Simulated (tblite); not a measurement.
**CH5AlFN (SMILES C[NH][AlH][F]): GFN1-xTB**

What is the energy difference between two shapes of CH5AlFN at GFN1-xTB? 

The calculation is run with tblite 0.8.0.

30 further runs of the same task are left out: 30 set aside as unsound or not needed.

**1. Starting point**

CH5AlFN has 9 atoms, charge 0, and is taken as a singlet. As SMILES, `C[NH][AlH][F]`. Geometry: optimised at GFN1-xTB. This is one conformer, not always the lowest.

Bond lengths: C1–N2 1.475 Å, N2–Al3 1.795 Å, Al3–F4 1.652 Å, C1–H5 1.097 Å, C1–H6 1.095 Å, C1–H7 1.096 Å, N2–H8 1.018 Å, Al3–H9 1.502 Å. Some angles: C1–N2–Al3 125.9°, N2–Al3–F4 111.3°, C1–N2–H8 108.5°, Al3–N2–H8 118.3°, N2–C1–H5 111.8°, N2–C1–H6 110.1°, N2–C1–H7 109.6°, N2–Al3–H9 131.1°, F4–Al3–H9 116.7°, H5–C1–H6 108.5°.

**2. The harmonic vibrations at GFN1-xTB**

Contents of input.xyz:

```xyz
9

C     -0.493433     0.856139    -0.872797
N      0.180276    -0.367843    -0.399201
Al     0.590440    -0.752152     1.305790
F      1.080815    -2.321909     1.464616
H     -1.571140     0.703179    -1.005477
H     -0.343664     1.670511    -0.155617
H     -0.066898     1.162907    -1.834141
H     -0.067479    -1.134923    -1.020822
H      0.779582     0.137791     2.500449
```

Contents of calc.py:

```python
import json
import numpy as np
from tblite.interface import Calculator
from tblite.interface import symbols_to_numbers
from ase.data import atomic_masses

symbols = list(map(str, np.loadtxt("input.xyz", skiprows=2, usecols=0, dtype=str, ndmin=1)))
numbers = np.array(symbols_to_numbers(symbols))
positions = np.loadtxt("input.xyz", skiprows=2, usecols=(1, 2, 3), ndmin=2) / 0.5291772

calc = Calculator("GFN1-xTB", numbers, positions, charge=0, uhf=0)
calc.set("verbosity", 0)
calc.set("accuracy", 0.01)
wfn = calc.singlepoint()
h = 0.005  # bohr
n = positions.size
H, D = np.zeros((n, n)), np.zeros((n, 3))
for a in range(n):
    g, d = [], []
    for sign in (1, -1):
        x = positions.ravel().copy()
        x[a] += sign * h
        calc.update(x.reshape(-1, 3))
        y = calc.singlepoint()
        g.append(y.get('gradient').ravel())
        d.append(y.get('dipole'))
    H[a], D[a] = (g[0] - g[1]) / (2 * h), (d[0] - d[1]) / (2 * h)
mass = np.repeat(atomic_masses[numbers], 3)
H = (H + H.T) / 2 / np.sqrt(np.outer(mass, mass))
# project out translations and rotations
com = positions - atomic_masses[numbers] @ positions / atomic_masses[numbers].sum()
T = [np.tile(v, len(numbers)) for v in np.eye(3)] + [np.cross(com, v).ravel() for v in np.eye(3)]
U, sv, _ = np.linalg.svd((np.array(T) * np.sqrt(mass)).T)
Q = U[:, (sv > 1e-3 * sv.max()).sum():]
w, V = np.linalg.eigh(Q.T @ H @ Q)
freq = np.sign(w) * np.sqrt(np.abs(w)) * 5140.487
inten = (((Q @ V).T / np.sqrt(mass)) @ D) ** 2
inten = inten.sum(axis=1) * 974.88
print(f"E = {wfn.get('energy'):.8f} Eh, max gradient {np.abs(wfn.get('gradient')).max():.2e} Eh/bohr")
print("mode   frequency/cm^-1   IR/(km/mol)")
for i, (v, s) in enumerate(zip(freq, inten), 1):
    print(f"{i:4d} {v:14.2f} {s:14.3f}")
zpe = freq[freq > 0].sum() / 2 / 219474.63
print(f"imaginary modes: {(freq < -10).sum()}, zero-point energy {zpe:.6f} Eh = {zpe * 627.5095:.4f} kcal/mol")
out = {k: np.asarray(wfn.get(k)).tolist() for k in ("energy", "gradient", "charges", "dipole", "orbital-energies", "orbital-occupations")}
out.update(symbols=symbols, positions=(positions * 0.529177210903).tolist(), frequencies=freq.tolist(), intensities=inten.tolist(), zpe=zpe)
json.dump(out, open("results.json", "w"))
```

On the command line:

```
python calc.py
```

Standard output:

```text
E = -14.50396252 Eh, max gradient 2.29e-05 Eh/bohr
mode   frequency/cm^-1   IR/(km/mol)
   1          93.62          2.052
   2         126.21          9.863
   3         131.60         34.273
   4         241.17         44.834
   5         334.56        289.804
   6         387.18         10.958
   7         576.97        155.900
   8         622.09        117.202
   9         685.31        186.317
  10        1014.59         29.932
  11        1065.06         41.863
  12        1107.61          1.504
  13        1310.65         52.675
  14        1397.68          3.725
  15        1467.77          7.767
  16        1480.85          3.921
  17        1835.58        464.306
  18        2964.76         37.122
  19        2989.67         40.087
  20        3003.38         40.235
  21        3356.89          2.818
imaginary modes: 0, zero-point energy 0.059672 Eh = 37.4451 kcal/mol
```

It took 0.47 s on 1 thread of Intel Xeon at 2.70GHz, shared host.

**3. The distorted shape: energy and gradient at GFN1-xTB**

Contents of job.py:

```python
import json
import numpy as np
from ase import Atoms
from tblite.ase import TBLite
from ase.units import Debye

mol = Atoms(
    symbols=["C", "N", "Al", "F", "H", "H", "H", "H", "H"],
    positions=[
        [-0.572416, 1.066656, -0.880962],
        [-0.083416, -0.210244, -0.404162],
        [0.576384, -0.569544, 1.185338],
        [1.143100, -2.349500, 1.529300],
        [-1.631416, 1.028656, -1.161262],
        [-0.475316, 1.821156, -0.095662],
        [-0.009216, 1.430556, -1.747962],
        [-0.154916, -0.933744, -1.103662],
        [0.704384, 0.526956, 2.302938],
    ],
)
start = mol.get_positions()

mol.calc = TBLite(method="GFN1-xTB", charge=0, accuracy=0.1, spin_polarization=1.0)
print(f"Potential energy: {mol.get_potential_energy():.6f} eV")
print(f"Dipole: {np.linalg.norm(mol.get_dipole_moment()) / Debye:.4f} D")
print("Charges:", np.round(mol.get_charges(), 4))
print("Forces (eV/angstrom):")
for a, F in zip(mol, mol.get_forces()):
    print(f"{a.symbol:<2} {F[0]:11.6f} {F[1]:11.6f} {F[2]:11.6f}")
json.dump(dict(energy=mol.get_potential_energy(), forces=mol.get_forces().tolist(), dipole=mol.get_dipole_moment().tolist(), charges=mol.get_charges().tolist(),
               symbols=mol.get_chemical_symbols(), start=start.tolist(), final=mol.positions.tolist()), open("results.json", "w"))
```

On the command line:

```
python job.py
```

Standard output:

```text
------------------------------------------------------------
  cycle        total energy    energy error   density error
------------------------------------------------------------
      1     -14.33921809027  -1.4431796E+01   4.1076889E-01
      2     -14.48068900271  -1.4147091E-01   2.0027203E-01
      3     -14.48323810494  -2.5491022E-03   6.8964762E-02
      4     -14.48524627980  -2.0081749E-03   1.6806291E-02
      5     -14.48624522828  -9.9894848E-04   2.8831892E-03
      6     -14.48624938167  -4.1533869E-06   1.3340383E-03
      7     -14.48625674490  -7.3632319E-06   2.5058803E-04
      8     -14.48625702633  -2.8143103E-07   7.1816915E-05
      9     -14.48625704510  -1.8764167E-08   1.9797188E-05
     10     -14.48625704693  -1.8338326E-09   8.7026362E-06
     11     -14.48625704727  -3.4232528E-10   6.8797884E-07
------------------------------------------------------------

 total:                                   0.010 sec
Potential energy: -394.191133 eV
Dipole: 3.8303 D
Charges: [ 0.0854 -0.4864  0.5544 -0.3835  0.0192  0.0296  0.0193  0.2207 -0.0586]
Forces (eV/angstrom):
C    -0.219761    0.594767   -0.194238
N     0.141649   -0.687761   -0.084480
Al    0.851624   -1.443985    1.371486
F    -0.767183    2.352322   -0.505348
H    -0.044394   -0.119457   -0.015960
H     0.028482    0.100306    0.148608
H     0.071546   -0.090576   -0.058566
H    -0.099353   -0.057855   -0.315406
H     0.037391   -0.647762   -0.346095
```

It took 0.29 s on 1 thread of Intel Xeon at 2.70GHz, shared host.

**4. Outcome**

Level: GFN1-xTB.

| quantity | value |
| --- | --- |
| first shape: total energy | -14.50396 Eh |
| first shape: dipole moment | 3.02 D |
| first shape: HOMO energy | -10.53 eV |
| first shape: LUMO energy | -6.44 eV |
| first shape: HOMO–LUMO gap | 4.09 eV |
| first shape: largest force on an atom | 0.001 eV/Å |
| first shape: lowest harmonic wavenumber | 94 cm⁻¹ |
| first shape: highest harmonic wavenumber | 3357 cm⁻¹ |
| first shape: zero-point energy | 156.7 kJ/mol |
| distorted shape: total energy | -14.48626 Eh |
| distorted shape: dipole moment | 3.83 D |
| distorted shape: largest force on an atom | 2.525 eV/Å |
| energy change with the atoms displaced | 0.482 eV |

In words: With the atoms displaced the energy rises by 0.48 eV (46.5 kJ/mol). All 21 modes (first shape) are real, so the shape is a minimum at this level.
